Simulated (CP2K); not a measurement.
# InHBrOF (SMILES [OH][In]([F])[Br]): PM6

Aim: the vertical singlet–triplet gap of InHBrOF at PM6, from 2 runs. 

The results are computed with CP2K 2026.2.

4 further runs of the same task are left out: 4 set aside as unsound or not needed.

### Step 1. The system as given

InHBrOF has 5 atoms, charge 0, and is taken as a singlet. SMILES: `[OH][In]([F])[Br]`. The shape is that of a PBE0-D4/def2-TZVP optimisation. This is one conformer, not always the lowest.

Bond lengths: O1–In2 1.959 Å, In2–F3 1.929 Å, In2–Br4 2.434 Å, O1–H5 0.962 Å. Angles: O1–In2–F3 115.7°, O1–In2–Br4 126.0°, F3–In2–Br4 118.3°, In2–O1–H5 112.2°.

### Step 2. Energy and forces at PM6

File qs.inp:

```
&GLOBAL
  PROJECT_NAME qs
  RUN_TYPE ENERGY_FORCE
  PRINT_LEVEL MEDIUM
&END GLOBAL

&FORCE_EVAL
  METHOD QUICKSTEP
  &DFT
    CHARGE 0
    MULTIPLICITY 1
    &QS
      METHOD PM6
      EPS_DEFAULT 1.0E-10
      &SE
        &COULOMB
          CUTOFF [angstrom] 50
          RC_RANGE [angstrom] 0
        &END COULOMB
        &EXCHANGE
          CUTOFF [angstrom] 50
          RC_RANGE [angstrom] 0
        &END EXCHANGE
      &END SE
    &END QS
    &POISSON
      PERIODIC NONE
      POISSON_SOLVER ANALYTIC
    &END POISSON
    &SCF
      SCF_GUESS ATOMIC
      EPS_SCF 1.0E-07
      MAX_SCF 150
      ADDED_MOS 2
      &DIAGONALIZATION
        ALGORITHM STANDARD
      &END DIAGONALIZATION
      &MIXING
        METHOD DIRECT_P_MIXING
        ALPHA 0.4
      &END MIXING
    &END SCF
    &PRINT
      &MOMENTS
        PERIODIC F
        REFERENCE COM
        MAX_MOMENT 1
      &END MOMENTS
      &MO ON
        ENERGIES T
        OCCUPATION_NUMBERS T
        NDIGITS 6
        &EACH
          QS_SCF 0
        &END EACH
        ADD_LAST NUMERIC
      &END MO
      &HIRSHFELD OFF
      &END HIRSHFELD
    &END PRINT
  &END DFT
  &SUBSYS
    &CELL
      ABC [angstrom] 19.1 19.6 18.1
      PERIODIC NONE
    &END CELL
    &COORD
      O      0.417800     1.465500     0.331000
      In     0.132800    -0.453700     0.060700
      F      1.415000    -1.618000     0.909300
      Br    -1.666700    -1.464900    -1.229500
      H     -0.249000     1.997400    -0.113000
    &END COORD
    &TOPOLOGY
      &CENTER_COORDINATES
      &END CENTER_COORDINATES
    &END TOPOLOGY
  &END SUBSYS
  &PRINT
    &FORCES ON
    &END FORCES
  &END PRINT
&END FORCE_EVAL
```

Started as:

```sh
OMP_NUM_THREADS=1 cp2k.psmp qs.inp > qs.out
```

The program printed, cut to the lines that bear on the results:

```text
CP2K| version string:                                       CP2K version 2026.2
[...]
 GLOBAL| Method name                                                        CP2K
[...]
 GLOBAL| Run type                                                   ENERGY_FORCE
[...]
                             - Atoms:                                          5
[...]
                             - Spherical basis functions:                     22
[...]
 Number of electrons:                                                         24
[...]
     1 P_Mix/Diag. 0.40E+00    0.0     0.64308279       -35.9814766187 -3.60E+01
[...]
    25 DIIS/Diag.  0.71E-07    0.0     0.00000004       -38.9700706521 -2.13E-14
  *** SCF run converged in    25 steps ***
  Core-core repulsion energy [eV]:                            969.38568177752677
  Core Hamiltonian energy [eV]:                             -1768.63958442061175
  Two-electron integral energy [eV]:                         -522.35129757644313
  Electronic energy [eV]:                                   -2029.81523320883321
  Total energy [eV]:                                        -1060.42955143130666
  Atomic reference energy [eV]:                              1055.43502262612151
  Heat of formation [kcal/mol]:                              -115.17657953518595
[...]
 SE_DIPOLE| Moment [Debye]          1.93667965      -0.97874857       1.31083910
 SE_DIPOLE| Derivative [a.u.]       0.00000000       0.00000000       0.00000000
 ENERGY| Total FORCE_EVAL ( QS ) energy [hartree]            -38.970070652096140
 FORCES| Atomic forces [hartree/bohr]
 FORCES|   Atom     x               y               z               |f|
 FORCES|      1 -6.75738736E-04  4.99230637E-02  1.40313981E-03   4.99473494E-02
 FORCES|      2 -6.80720931E-03 -3.44645587E-02 -6.03004717E-03   3.56441492E-02
 FORCES|      3  1.53243386E-02 -1.35512339E-02  1.01558686E-02   2.28388477E-02
 FORCES|      4 -1.24692071E-02 -5.10133287E-03 -8.86844286E-03   1.61292901E-02
 FORCES|      5  4.62781649E-03  3.19406171E-03  3.33948157E-03   6.53994288E-03
 FORCES| Sum     2.77555756E-16  1.11022302E-16  0.00000000E+00
 FORCES| Total atomic force                                       2.98936698E-16
[...]
```

Wall time 0.42 s (1 thread of Arm Neoverse N1, shared host); peak memory 0.14 GiB.

### Step 3. The triplet

File mol.inp:

```
&GLOBAL
 PROJECT mol
 RUN_TYPE ENERGY_FORCE
 PRINT_LEVEL MEDIUM
&END GLOBAL

&FORCE_EVAL
 METHOD QS
 &DFT
  MULTIPLICITY 3
  UKS T
  &QS
   METHOD PM6
   EPS_DEFAULT 1.0E-10
   &SE
    &COULOMB
     CUTOFF [angstrom] 50
     RC_RANGE [angstrom] 0
    &END COULOMB
    &EXCHANGE
     CUTOFF [angstrom] 50
     RC_RANGE [angstrom] 0
    &END EXCHANGE
   &END SE
  &END QS
  # cluster boundary conditions
  &POISSON
   PERIODIC NONE
   POISSON_SOLVER ANALYTIC
  &END POISSON
  &SCF
   SCF_GUESS ATOMIC
   EPS_SCF 1.0E-07
   MAX_SCF 40
   &OT
    MINIMIZER DIIS
    PRECONDITIONER FULL_ALL
   &END OT
   &OUTER_SCF
    EPS_SCF 1.0E-07
    MAX_SCF 8
   &END OUTER_SCF
  &END SCF
  # extra output
  &PRINT
   &MOMENTS
    PERIODIC F
    REFERENCE COM
    MAX_MOMENT 1
   &END MOMENTS
   &MO_CUBES
    NLUMO 3
    NHOMO -1
    WRITE_CUBE F
   &END MO_CUBES
   &HIRSHFELD OFF
   &END HIRSHFELD
  &END PRINT
 &END DFT
 # atoms, cell and kinds
 &SUBSYS
  # vacuum box
  &CELL
   ABC 19.1 19.6 18.1
   PERIODIC NONE
  &END CELL
  &COORD
   O      0.417800     1.465500     0.331000
   In     0.132800    -0.453700     0.060700
   F      1.415000    -1.618000     0.909300
   Br    -1.666700    -1.464900    -1.229500
   H     -0.249000     1.997400    -0.113000
  &END COORD
  &TOPOLOGY
   &CENTER_COORDINATES
   &END CENTER_COORDINATES
  &END TOPOLOGY
 &END SUBSYS
 &PRINT
  &FORCES ON
  &END FORCES
 &END PRINT
&END FORCE_EVAL
```

Started as:

```sh
OMP_NUM_THREADS=1 cp2k.psmp mol.inp > mol.out
```

The program printed, cut to the lines that bear on the results:

```text
CP2K| version string:                                       CP2K version 2026.2
[...]
 GLOBAL| Method name                                                        CP2K
[...]
 GLOBAL| Run type                                                   ENERGY_FORCE
[...]
                             - Atoms:                                          5
[...]
                             - Spherical basis functions:                     22
[...]
 Number of electrons:                                                         13
[...]
     1 OT DIIS     0.15E+00    0.0     0.16975106       -36.0045761793 -3.60E+01
[...]
    27 OT DIIS     0.15E+00    0.0     0.00000010       -38.8839147702 -2.03E-11
  *** SCF run converged in    27 steps ***
  Core-core repulsion energy [eV]:                            969.38568177752677
  Core Hamiltonian energy [eV]:                             -1765.78220547186697
  Two-electron integral energy [eV]:                         -523.37721392441063
  Electronic energy [eV]:                                   -2027.47081243407251
  Total energy [eV]:                                        -1058.08513065654552
  Atomic reference energy [eV]:                              1055.43502262612151
  Heat of formation [kcal/mol]:                               -61.11294783725837
[...]
 SE_DIPOLE| Moment [Debye]          4.80448549       0.64300444       3.36741795
 SE_DIPOLE| Derivative [a.u.]       0.00000000       0.00000000       0.00000000
 *** WARNING in qs_scf_post_se.F:140 :: Printing of MO cube files not ***
 *** implemented for Semi-Empirical method.                           ***
 ENERGY| Total FORCE_EVAL ( QS ) energy [hartree]            -38.883914770189051
 FORCES| Atomic forces [hartree/bohr]
 FORCES|   Atom     x               y               z               |f|
 FORCES|      1  2.34375578E-03  6.01324795E-02  3.88694754E-03   6.03035375E-02
 FORCES|      2  2.05601123E-02 -1.72316787E-02  1.36625423E-02   3.01050499E-02
 FORCES|      3  2.01227480E-02 -1.31582088E-02  1.35094633E-02   2.75784163E-02
 FORCES|      4 -5.12272492E-02 -2.91659285E-02 -3.67430976E-02   6.94617713E-02
 FORCES|      5  8.20063311E-03 -5.76663424E-04  5.68414446E-03   9.99461967E-03
 FORCES| Sum     1.38777878E-16 -3.60822483E-16  8.32667268E-17
 FORCES| Total atomic force                                       3.95456080E-16
[...]
```

Wall time 1.7 s (1 thread of Arm Neoverse N1, shared host); peak memory 0.14 GiB.

### Step 4. Results

Level: PM6.

| quantity | value |
| --- | --- |
| singlet: total energy | -38.97007 Eh |
| singlet: dipole moment | 2.54 D |
| singlet: HOMO energy | -11.60 eV |
| singlet: LUMO energy | -2.06 eV |
| singlet: HOMO–LUMO gap | 9.53 eV |
| singlet: heat of formation at this unrelaxed shape | -115.2 kcal/mol |
| singlet: largest force on an atom | 2.568 eV/Å |
| triplet: total energy | -38.88391 Eh |
| triplet: dipole moment | 5.90 D |
| triplet: heat of formation at this unrelaxed shape | -61.1 kcal/mol |
| triplet: largest force on an atom | 3.572 eV/Å |
| vertical energy of the triplet above the singlet | 2.344 eV |

**Reading.** At this shape the triplet lies 2.34 eV (54 kcal/mol) above the singlet. The largest force (singlet) is 2.57 eV/Å: the shape isn't a stationary point for this species at this level.
